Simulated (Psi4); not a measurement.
# A workflow on ClFH2NSi (SMILES N[Si](F)Cl)

Wanted: a geometry optimisation (UBP86-D3(BJ)/6-31G*), then vibrational wavenumbers of ClFH2NSi. 

Program for the calculation: Psi4 1.11.

## Step 1: Starting point

ClFH2NSi: 6 atoms, total charge 0, spin state doublet. As SMILES, `N[Si](F)Cl`. Geometry: relaxed at PBE0-D4/def2-TZVP. The run starts from this shape.

Bond lengths: N1–Si2 1.704 Å, Si2–F3 1.597 Å, Si2–Cl4 2.056 Å, N1–H5 1.008 Å, N1–H6 1.009 Å. Angles: N1–Si2–F3 106.5°, N1–Si2–Cl4 107.7°, F3–Si2–Cl4 110.2°, Si2–N1–H5 119.8°, Si2–N1–H6 119.7°, H5–N1–H6 112.0°.

## Step 2: A geometry optimisation at UBP86-D3(BJ)/6-31G(d) (density fitting, Cartesian functions) (run 1)

Input file input.in:

```
memory 1.6 GB

molecule geom {
  0 2
  N     -0.453500     0.751300     0.053100
  Si     0.437600    -0.601100    -0.475800
  F      1.950700    -0.348100    -0.031300
  Cl    -0.315600    -2.258400     0.480800
  H     -1.460600     0.711500     0.073400
  H     -0.116400     1.680800    -0.146500
}

set {
  basis 6-31G*
  reference uks
  geom_maxiter 60
}

result = opt("bp86-d3bj")
```

Launch:

```sh
$ psi4 -i input.in -o input.out -n 1
```

input.out:

```text
Psi4 1.11 release

gradient() will perform analytic gradient computation.

   => Loading Basis Set <=

    Name: 6-31G*
    Role: ORBITAL
    Keyword: BASIS

   => BP86-D3(BJ): Empirical Dispersion <=

        s6 =       1.000000
        s8 =       3.282200
        a1 =       0.394600
        a2 =       4.851600

         ---------------------------------------------------------
                                   SCF
                              UKS Reference
                        1 Threads,   1525 MiB Core
         ---------------------------------------------------------

  ==> Geometry <==

    Molecular point group: c1
    Full point group: C1

    Geometry (in Angstrom), charge = 0, multiplicity = 2:

[... 170 lines left out ...]
   @S^2 Observed:                7.514009421E-01
[... 364 lines left out ...]
   @DF-UKS iter  11:  -905.61478624864128   -4.54747e-13   3.99613e-09 DIIS
[... 274 lines left out ...]
   @DF-UKS iter   7:  -905.61506071707186   -2.91595e-09   3.30959e-07 DIIS
[... 274 lines left out ...]
   @DF-UKS iter   4:  -905.61510698548182   -3.65437e-07   3.17620e-06 DIIS
[... 263 lines left out ...]
   @DF-UKS iter   2:  -905.61512177506586    1.06906e-06   3.55627e-05 DIIS
[... 263 lines left out ...]
   @DF-UKS iter   0:  -905.61491146031892   -9.05615e+02   7.02973e-05
[... 243 lines left out ...]
    Weights Tolerance      =       1.00E-15
[... 227 lines left out ...]
	  Convergence Criteria     1.00e-06 *    3.00e-04 *             o    1.20e-03 *             o
[... 4 lines left out ...]
Next Geometry in Ang
	Fragment 1 (Ang)

	    N  -0.7649035240   1.6813905189   0.0600984072
	   Si   0.1408909642   0.3162358135  -0.5323144244
	    F   1.6833657840   0.5737899336  -0.0811165027
	   Cl  -0.6565643883  -1.3602568299   0.4511166352
	    H  -1.7860295419   1.6259373489   0.0147258594
	    H  -0.4403926677   2.6172412739  -0.2005594777

    Final optimized geometry and variables:
    Molecular point group: c1
    Full point group: C1

    Geometry (in Angstrom), charge = 0, multiplicity = 2:

    N           -0.764934202451     1.681207807214     0.060071073246
    SI           0.140829450483     0.316084204232    -0.532298890881
    F            1.683159208683     0.574335540074    -0.081455110639
    CL          -0.656653781289    -1.360437862168     0.451420741879
    H           -1.786092060911     1.626055596227     0.014218305475
    H           -0.439941988187     2.617092773388    -0.200005622036

    Psi4 run time: 0:00:34.04

[set-up sections that repeat, and orbital energies of the middle runs, are left out above]
```

The script printed:

```text
Optimizer: Optimization complete!
```

It took 36 s on 1 thread of Intel Xeon Platinum 8488C (Sapphire Rapids), shared host; peak memory 0.49 GiB.

Step by step:

| step | energy from the first frame kept (eV) | largest force (eV/Å) |
| --- | --- | --- |
| 0 | 0.0000 | 1.1038 |
| 1 | -0.0524 | 0.3592 |
| 2 | -0.0599 | 0.0910 |
| 3 | -0.0612 | 0.0563 |
| 4 | -0.0616 | 0.0399 |
| 5 | -0.0617 | 0.0171 |
| 6 | -0.0617 | 0.0127 |

After the run. Bond lengths: N1–Si2 1.742 Å, Si2–F3 1.627 Å, Si2–Cl4 2.101 Å, N1–H5 1.024 Å, N1–H6 1.024 Å. Angles: N1–Si2–F3 105.9°, N1–Si2–Cl4 105.6°, F3–Si2–Cl4 110.9°, Si2–N1–H5 117.5°, Si2–N1–H6 117.7°, H5–N1–H6 110.8°.

## Step 3: Vibrational wavenumbers at UBP86-D3(BJ)/6-31G(d) (density fitting, Cartesian functions) (run 2)

Input file input.dat:

```
memory 1600 MB

molecule {
  0 2
  N     -0.86050191     1.45107912     0.18251542
  Si     0.85114398    -1.12862948    -0.93690165
  F      3.76572339    -0.64060582    -0.08492996
  Cl    -0.65588236    -4.29679690     0.92205974
  H     -2.79021086     1.34685694     0.09586770
  H     -0.24635604     3.21964545    -0.30895699
  units au
  symmetry c1
}

set globals {
  basis                      6-31G*
  reference                  uks
  t                          600.0
  rotational_symmetry_number 1
}

E, wfn = freq('bp86-d3(bj)', return_wfn=True)
```

Launch:

```sh
$ psi4 -i input.dat -o output.dat -n 1
```

output.dat:

```text
Psi4 1.11 release

         ----------------------------------------------------------
                                   FINDIF
         ----------------------------------------------------------

  Using finite-differences of gradients to determine vibrational frequencies and
  normal modes. Resulting frequencies are only valid at stationary points.
    Generating geometries for use with 3-point formula.
    Displacement size will be 5.00e-03.
    Number of atoms is 6.
    Number of irreps is 1.
    Number of SALCs is 15.
    Translations projected? 1. Rotations projected? 0.
    Index of SALCs per irrep:
      1 :  0  1  2  3  4  5  6  7  8  9  10  11  12  13  14
    Number of SALCs per irrep:
      Irrep 1: 15
    Number of geometries (including reference) is 31.
    Number of displacements per irrep:
      Irrep 1: 30
 31 displacements needed ...

[... 695 lines left out ...]
   @DF-UKS iter   1:  -905.28190754109733   -3.43942e-02   1.23413e-02 ADIIS/DIIS
[... 657 lines left out ...]
   @DF-UKS iter   8:  -905.61512518827851   -1.16120e-05   2.59225e-05 DIIS
[... 657 lines left out ...]
  Energy and wave function converged.
[... 659 lines left out ...]
    Nuclear Repulsion Energy =            211.5286216742072725
[... 648 lines left out ...]
 Dipole Z            :          0.0298113           -0.5223528           -0.4925415
[... 697 lines left out ...]
  @DF-UKS Final Energy:  -905.61512714439914
[... 660 lines left out ...]
    Total Energy =                       -905.6151251581602537
[... 865 lines left out ...]
    Translational S                         43.131 [cal/(mol K)]      180.460 [J/(mol K)]       0.06873352 [mEh/K] (mol. weight = 97.9629 [u], P = 101325.00 [Pa])
[... 49 lines left out ...]
  Gibbs free energy, G = H - T * S
    Electronic contrib to G beyond E_e      -0.826 [kcal/mol]       -3.458 [kJ/mol]      -0.00131704 [Eh]
    Translational contrib to G             -22.898 [kcal/mol]      -95.804 [kJ/mol]      -0.03648990 [Eh]
    Rotational contrib to G                -15.180 [kcal/mol]      -63.513 [kJ/mol]      -0.02419085 [Eh]
    Vibrational contrib to G                12.831 [kcal/mol]       53.686 [kJ/mol]       0.02044778 [Eh]
  Correction G                             -26.073 [kcal/mol]     -109.090 [kJ/mol]      -0.04155000 [Eh]
  Total G, Gibbs energy at  600.00 [K]                                                 -905.65667758 [Eh]
  *** Absolute Gibbs energy, not a free energy of formation ***

    Psi4 run time: 0:03:06.01

[set-up sections that repeat, and orbital energies of the middle runs, are left out above]
```

Standard output:

```text
Warning: used thermodynamics relations inappropriate for low-frequency modes: ['145.0766' '195.7512' '278.6953' '324.9002' '463.2535' '502.1490']
```

Wall time 3.1 min (1 thread of Intel Xeon Platinum 8488C (Sapphire Rapids), shared host); peak memory 0.48 GiB.

## Step 4: Outcome

```
                                                                          quantity             value
                               run 1, UBP86-D3(BJ)/6-31G*: total energy at the end     -905.61513 Eh
                                         run 1, UBP86-D3(BJ)/6-31G*: dipole moment            3.28 D
                    run 1, UBP86-D3(BJ)/6-31G*: HOMO energy (highest over α and β)          -5.15 eV
                     run 1, UBP86-D3(BJ)/6-31G*: LUMO energy (lowest over α and β)          -3.71 eV
                                     run 1, UBP86-D3(BJ)/6-31G*: dispersion energy     -21.58 kJ/mol
                                                  run 1, UBP86-D3(BJ)/6-31G*: ⟨S²⟩             0.752
                            run 2, UBP86-D3(BJ)/6-31G*: lowest harmonic wavenumber          145 cm⁻¹
                           run 2, UBP86-D3(BJ)/6-31G*: highest harmonic wavenumber         3546 cm⁻¹
                                     run 2, UBP86-D3(BJ)/6-31G*: zero-point energy       77.5 kJ/mol
run 2, UBP86-D3(BJ)/6-31G*: ideal-gas entropy at 600 K (symmetry number 1 as used)  92.4 cal/(mol K)
```

What this shows: The optimisation (run 1, UBP86-D3(BJ)/6-31G*) took 7 steps and changed the energy by -0.062 eV. All 12 modes are real, so the shape is a minimum at this level.
